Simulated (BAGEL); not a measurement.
# [CH3BNO2]− (SMILES N#C[BH-](O)O) at HF/6-31G(d) (density fitting with qzvpp-jkfit, spherical functions)

What is the energy change on altering one bond length of [CH3BNO2]− at HF/6-31G* (density fitting with qzvpp-jkfit, spherical functions)? 

Program for the calculation: BAGEL 1.2.2.

6 further runs of the same task are left out: 6 that didn't finish.

## 1. The system as given

[CH3BNO2]− has 8 atoms, charge -1, and is taken as a singlet. SMILES: `N#C[BH-](O)O`. The coordinates come from a GFN2-xTB relaxation. This is one conformer, not always the lowest.

Bond lengths: N1–C2 1.155 Å, C2–B3 1.586 Å, B3–O4 1.501 Å, B3–O5 1.502 Å, B3–H6 1.224 Å, O4–H7 0.957 Å, O5–H8 0.956 Å. Angles: N1–C2–B3 176.4°, C2–B3–O4 109.6°, C2–B3–O5 107.5°, O4–B3–O5 111.1°, C2–B3–H6 109.4°, O4–B3–H6 107.0°, O5–B3–H6 112.2°, B3–O4–H7 106.8°, B3–O5–H8 106.0°.

## 2. A single-point energy at HF/6-31G(d) (density fitting with qzvpp-jkfit, spherical functions)

The input, hf.json:

```json
{ "bagel": [

{
  "title": "molecule",
  "basis": "6-31gs.json",
  "df_basis": "qzvpp-jkfit",
  "angstrom": "true",
  "geometry": [
    { "atom": "N", "xyz": [       1.573620,      -1.456890,       1.448180 ] },
    { "atom": "C", "xyz": [       0.859680,      -0.721240,       0.916230 ] },
    { "atom": "B", "xyz": [      -0.040770,       0.331500,       0.143970 ] },
    { "atom": "O", "xyz": [       0.506660,       0.546850,      -1.236450 ] },
    { "atom": "O", "xyz": [      -1.436340,      -0.221500,       0.091390 ] },
    { "atom": "H", "xyz": [       0.008410,       1.410160,       0.720920 ] },
    { "atom": "H", "xyz": [       0.481710,      -0.300990,      -1.680230 ] },
    { "atom": "H", "xyz": [      -1.952960,       0.412120,      -0.404000 ] }
  ]
},

{ "title": "hf", "charge": -1 },

{ "title": "print", "file": "orbitals.molden", "orbitals": "true" }

]}
```

The basis set 6-31G* is read from a file made from the Basis Set Exchange's data (not shown).

Started as:

```sh
$ BAGEL_NUM_THREADS=1 BAGEL hf.json > hf.out
```

Log:

```text
* using 1 threads per process

  ===============================================================
  ===============================================================

  *** Geometry ***

  { "atom" : "N", "xyz" : [      2.973711,     -2.753123,      2.736664 ] },
  { "atom" : "C", "xyz" : [      1.624560,     -1.362946,      1.731424 ] },
  { "atom" : "B", "xyz" : [     -0.077044,      0.626444,      0.272064 ] },
  { "atom" : "O", "xyz" : [      0.957449,      1.033397,     -2.336552 ] },
  { "atom" : "O", "xyz" : [     -2.714289,     -0.418574,      0.172702 ] },
  { "atom" : "H", "xyz" : [      0.015893,      2.664816,      1.362341 ] },
  { "atom" : "H", "xyz" : [      0.910300,     -0.568789,     -3.175175 ] },
  { "atom" : "H", "xyz" : [     -3.690560,      0.778794,     -0.763449 ] },

  Number of auxiliary basis functions:      435

  Since a DF basis is specified, we compute 2- and 3-index integrals:
    o Being stored without compression. Storage requirement is 0.020 GB

  Number of basis functions:       76
  Number of electrons      :       37

    * METHOD: MOLECULE                             0.18

  *** RHF ***

  === Nuclear Repulsion ===
   142.8156377001

      * DIIS with orbital gradients will be used.

  === RHF iteration (6-31gs.json) ===
      0       -268.20174545          0.02867835           0.04
      1       -268.42743200          0.01941586           0.04
      2       -268.56356251          0.00268556           0.04
      3       -268.56618315          0.00139483           0.04
      4       -268.56693176          0.00021254           0.04
      5       -268.56695868          0.00006360           0.04
      6       -268.56696178          0.00001978           0.04
      7       -268.56696218          0.00000374           0.04
      8       -268.56696219          0.00000228           0.04
      9       -268.56696220          0.00000096           0.04
     10       -268.56696220          0.00000047           0.04
     11       -268.56696220          0.00000020           0.04
     12       -268.56696220          0.00000008           0.04
     13       -268.56696220          0.00000004           0.04
     14       -268.56696220          0.00000001           0.04
     15       -268.56696220          0.00000001           0.04
    * SCF iteration converged.

    * Permanent dipole moment:
           (    0.722112,    -0.111181,     0.920026) a.u.

    * METHOD: HF                                   0.74

    * METHOD: PRINT                                0.02

  ===============================================================
```

Run time: 1.1 s. Hardware: 1 thread of Arm Neoverse V1, shared host; peak memory 0.096 GiB.

## 3. The distorted shape

The input, hf.json:

```json
{ "bagel": [

{
  "title": "molecule",
  "basis": "6-31gs.json",
  "df_basis": "qzvpp-jkfit",
  "angstrom": true,
  "geometry": [
    { "atom": "N", "xyz": [    1.680730,   -1.567257,    1.527987 ] },
    { "atom": "C", "xyz": [    0.859680,   -0.721240,    0.916230 ] },
    { "atom": "B", "xyz": [   -0.040770,    0.331500,    0.143970 ] },
    { "atom": "O", "xyz": [    0.506660,    0.546850,   -1.236450 ] },
    { "atom": "O", "xyz": [   -1.436340,   -0.221500,    0.091390 ] },
    { "atom": "H", "xyz": [    0.008410,    1.410160,    0.720920 ] },
    { "atom": "H", "xyz": [    0.481710,   -0.300990,   -1.680230 ] },
    { "atom": "H", "xyz": [   -1.952960,    0.412120,   -0.404000 ] }
  ]
},
{ "title": "hf", "charge": -1 },
{ "title": "print", "file": "orbitals.molden", "orbitals": true }

]}
```

The basis set 6-31G* is read from a file made from the Basis Set Exchange's data (not shown).

Started as:

```sh
$ BAGEL_NUM_THREADS=1 BAGEL hf.json > hf.out
```

Log:

```text
* using 1 threads per process

  ===============================================================
  ===============================================================

  *** Geometry ***

  { "atom" : "N", "xyz" : [      3.176119,     -2.961686,      2.887477 ] },
  { "atom" : "C", "xyz" : [      1.624560,     -1.362946,      1.731424 ] },
  { "atom" : "B", "xyz" : [     -0.077044,      0.626444,      0.272064 ] },
  { "atom" : "O", "xyz" : [      0.957449,      1.033397,     -2.336552 ] },
  { "atom" : "O", "xyz" : [     -2.714289,     -0.418574,      0.172702 ] },
  { "atom" : "H", "xyz" : [      0.015893,      2.664816,      1.362341 ] },
  { "atom" : "H", "xyz" : [      0.910300,     -0.568789,     -3.175175 ] },
  { "atom" : "H", "xyz" : [     -3.690560,      0.778794,     -0.763449 ] },

  Number of auxiliary basis functions:      435

  Since a DF basis is specified, we compute 2- and 3-index integrals:
    o Being stored without compression. Storage requirement is 0.020 GB

  Number of basis functions:       76
  Number of electrons      :       37

    * METHOD: MOLECULE                             0.18

  *** RHF ***

  === Nuclear Repulsion ===
   139.0515640040

      * DIIS with orbital gradients will be used.

  === RHF iteration (6-31gs.json) ===
      0       -268.11628121          0.02977683           0.04
      1       -268.27994246          0.02476798           0.04
      2       -268.49270232          0.00498589           0.04
      3       -268.50152838          0.00193870           0.04
      4       -268.50315338          0.00025177           0.04
      5       -268.50320550          0.00010265           0.04
      6       -268.50321453          0.00003983           0.04
      7       -268.50321642          0.00001067           0.04
      8       -268.50321651          0.00000659           0.04
      9       -268.50321654          0.00000333           0.04
     10       -268.50321655          0.00000215           0.04
     11       -268.50321656          0.00000116           0.04
     12       -268.50321656          0.00000054           0.04
     13       -268.50321657          0.00000027           0.04
     14       -268.50321657          0.00000010           0.04
     15       -268.50321657          0.00000004           0.04
     16       -268.50321657          0.00000002           0.04
     17       -268.50321657          0.00000001           0.04
    * SCF iteration converged.

    * Permanent dipole moment:
           (    0.839326,    -0.241336,     1.018011) a.u.

    * METHOD: HF                                   0.86

    * METHOD: PRINT                                0.02

  ===============================================================
```

Wall time 1.2 s (1 thread of Arm Neoverse V1, shared host); peak memory 0.097 GiB.

## 4. Summary of results

Level: HF/6-31G* (density fitting with qzvpp-jkfit, spherical functions).

| quantity | value |
| --- | --- |
| first shape: total energy | -268.56696 Eh |
| first shape: HOMO energy | -5.98 eV |
| first shape: LUMO energy | 10.51 eV |
| first shape: HOMO–LUMO gap (to an unbound level, set by the basis) | 16.48 eV |
| distorted shape: total energy | -268.50322 Eh |
| distorted shape: HOMO energy | -5.65 eV |
| distorted shape: LUMO energy | 9.29 eV |
| distorted shape: HOMO–LUMO gap (to an unbound level, set by the basis) | 14.94 eV |
| energy change with the N1–C2 bond stretched from 1.155 to 1.328 Å | 1.735 eV |

What this shows: With the N1–C2 bond stretched from 1.155 to 1.328 Å the energy rises by 1.73 eV (167 kJ/mol). The first shape isn't relaxed at this level, so the change isn't measured from a minimum.
